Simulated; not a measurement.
# Fe2Si under changes of volume

One of the cells (10.779 Å³/atom); the others are scaled copies at fixed shape and fractional positions:

```
CELL_PARAMETERS angstrom
-1.34748 1.34748 4.45257
1.34748 -1.34748 4.45257
1.34748 1.34748 -4.45257
ATOMIC_POSITIONS crystal
Fe 0.66037 0.66037 0.00000
Fe 0.33963 0.33963 0.00000
Si 0.00000 0.00000 0.00000
```

The cell comes from a database or a generator and needn't be the stable form of this composition.

| Item | Value |
| --- | --- |
| Program | unnamed code |
| Functional | PBEsol |
| Potentials or basis | built-in PAW |
| Cutoff | 420 eV (not typed: the program's choice for these potentials) |
| k mesh | 14 × 14 × 14 |
| Occupations | fermi-dirac, width 0.05 eV |
| Spin | collinear spin, ferromagnetic start |
| Starting moments | [3.0, 3.0, 0.0] μB |

```tsv
volume (Å³/atom)	energy over the lowest point (meV/atom)	pressure (GPa)	moment (μB per cell)	largest force (eV/Å)
10.133	5.12	6.6	2.17	0.203
10.348	0.00	1.0	2.23	0.176
10.564	?	?	?	?
10.779	10.65	-8.5	2.35	0.110
10.995	24.87	-12.5	2.41	0.076
11.211	44.10	-16.0	2.47	0.043
11.426	67.75	-19.0	2.54	0.016
```

Task: What does the run at 10.564 Å³/atom give?

Result: Energy over the lowest point 2.11 meV/atom; pressure -4.1 GPa; moment 2.29 μB per cell; largest force 0.144 eV/Å.

Worked out: A Birch-Murnaghan fit of order 3 (a polynomial in V^(-2/3)) to the other rows has its minimum at 10.39 Å³/atom with B0 = V·E''(V) = 253 GPa and B' = 4.8 at fixed shape and positions, which overstates the stiffness. It gives 2.14 meV/atom at 10.564 Å³/atom, against the run's 2.11, and -dE/dV = -4.1 GPa, against -4.1. A straight line through the other rows of the moment, of slope 0.283 μB per Å³/atom, gives 2.29 μB, against the run's 2.29.

Energies are extrapolated to zero smearing.

Caveats: the PAW data sets come from PBE, with cores solved anew for the run's functional, which leaves a small shift of forces and pressure.

Run times: 7 timed runs behind this (PBEsol single point; inputs of 3 atoms) took 19 to 30 s of wall time each (median 21 s), on one thread of Intel Xeon at 2.3 GHz. Launch command: `dft run input.yaml --threads 1 --pin off --max-ram 3584MiB --backend cpu --events-out ev --progress --plain --runs-dir out`. The hosts were shared with other jobs. The program was a development build.
